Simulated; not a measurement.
# TiBeTe3: the cost of one run

Computed with an electronic-structure code (DFT LDA, scalar-relativistic, plane waves, PAW, unless a step's input says otherwise).

## 1. The starting structure

Symmetry: Amm2, No. 38, orthorhombic system. Conventional cell: a = 3.923 Å, b = 5.588 Å, c = 5.598 Å, α = 90.00°, β = 90.00°, γ = 90.00°. Around Ba (site symmetry mm2) lie 12 O at 2.73 to 2.87 Å. Around Ti (site symmetry mm2) lie 6 O at 1.87 to 2.09 Å. Around O (site symmetry m) lie 2 Ti at 1.87 to 2.09 Å. O (site symmetry mm2) has 2 Ti at 1.97 Å and 4 Ba at 2.73 to 2.87 Å as nearest neighbours.

Coordinates:

```xyz
5
Lattice="3.9232 0.0000 0.0000 0.0000 2.7939 2.7992 0.0000 -2.7939 2.7992" Properties=species:S:1:pos:R:3 pbc="T T T"
Ba    0.0000    0.0000    0.0099
Ti    1.9616    0.0000    2.8663
O     1.9616    1.3808    4.1325
O     1.9616   -1.3808    4.1325
O     0.0000    0.0000    2.7424
```

It goes back to an entry of the Materials Project, which need not be the stable form.

This cell was relaxed beforehand with the same method: volume 12.27 Å³/atom, gap on the mesh 2.04 eV.

## 2. Swap Ba → Be, O → Te

The start of TiBeTe3: fractional positions of relaxed BaTiO3, cell scaled by 1.110, a guess from tabulated radii.

## 3. Quick check of gap, pressure and forces (TiBeTe3)

input.yaml reads:

```yaml
crystal:
  lattice:
    - [4.3535862766, 0.0, 0.0]
    - [0.0, 3.1004591755, 3.1063482987]
    - [0.0, -3.1004591755, 3.1063482987]
  atoms:
    - { symbol: Be, position: [0.0, 0.0017601657, 0.0017601657] }
    - { symbol: Ti, position: [0.5, 0.5119847009, 0.5119847009] }
    - { symbol: Te, position: [0.5, 0.985250485, 0.4910503664] }
    - { symbol: Te, position: [0.5, 0.4910503664, 0.985250485] }
    - { symbol: Te, position: [0.0, 0.4898542821, 0.4898542821] }
basis:
  ecutwfc: 420
kpoints:
  mp_grid: { grid: [4, 4, 4] }
hamiltonian:
  xc: lda
scf:
  occupations: { method: gaussian, width: 0.1 }
output:
  forces: true
  stress: true
  eigenvalues: true
```

Run with:

```sh
$ dft run input.yaml --threads 1 --pin off --max-ram 2560MiB --backend cpu --events-out ev --progress --plain --runs-dir out
```

**Question.** How long does this run take on 1 thread of Intel Xeon at 2.50GHz (Skylake/Cascade Lake), shared host, and how much memory does it need?

About 8.8 s, with a peak of 0.36 GiB.
